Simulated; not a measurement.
# GeBr2: the cost of one run

Computed with an electronic-structure code (DFT PBE+D3(BJ), scalar-relativistic, plane waves, PAW, unless a step's input says otherwise).

**1. Starting point**

Symmetry: P-3m1, No. 164, trigonal system. The conventional cell has a = 3.628 Å, b = 3.628 Å, c = 11.815 Å, α = 90.00°, β = 90.00°, γ = 120.00°. Ge (site symmetry 3m) is surrounded by 6 Br at 2.51 Å. Br (site symmetry 3m) has 3 Ge at 2.51 Å as nearest neighbours.

Structure file:

```
Ge Br
1.0
     3.62774    0.00000    0.00000
    -1.81387    3.14171    0.00000
     0.00000    0.00000   11.81519
Ge Br
2 4
Direct
  0.66667 0.33333 0.75000
  0.33333 0.66667 0.25000
  0.33333 0.66667 0.63330
  0.00000 0.00000 0.86670
  0.66667 0.33333 0.36670
  0.00000 0.00000 0.13330
```

A structure generator made this guess: sheets of the CuCl2 type stacked in turn (P-3m1, No. 164). Its size is a rough estimate.

**2. The guess as it stands, on a coarse mesh**

Contents of input.yaml:

```yaml
crystal:
  lattice:
    - [3.62773962, 0.0, 0.0]
    - [-1.81386981, 3.14171467, 0.0]
    - [0.0, 0.0, 11.81518855]
  atoms:
    - { symbol: Ge, position: [0.66666667, 0.33333333, 0.75] }
    - { symbol: Ge, position: [0.33333333, 0.66666667, 0.25] }
    - { symbol: Br, position: [0.33333333, 0.66666667, 0.63330299] }
    - { symbol: Br, position: [0.0, 0.0, 0.86669701] }
    - { symbol: Br, position: [0.66666667, 0.33333333, 0.36669701] }
    - { symbol: Br, position: [0.0, 0.0, 0.13330299] }
basis:
  ecutwfc: 420
kpoints:
  mp_grid: { grid: [6, 6, 2] }
hamiltonian:
  xc: pbe
  dispersion: d3bj
scf:
  occupations: { method: gaussian, width: 0.1 }
  lower_state_search: "off"
output:
  forces: true
  stress: true
  eigenvalues: true
```

Started as:

```sh
$ dft run input.yaml --threads 1 --pin off --max-ram 2560MiB --backend cpu --events-out ev --progress --plain --runs-dir out
```

What time and memory should one allow on 1 thread of Arm Neoverse V1, shared host?

About 4.2 s, with a peak of 0.43 GiB.
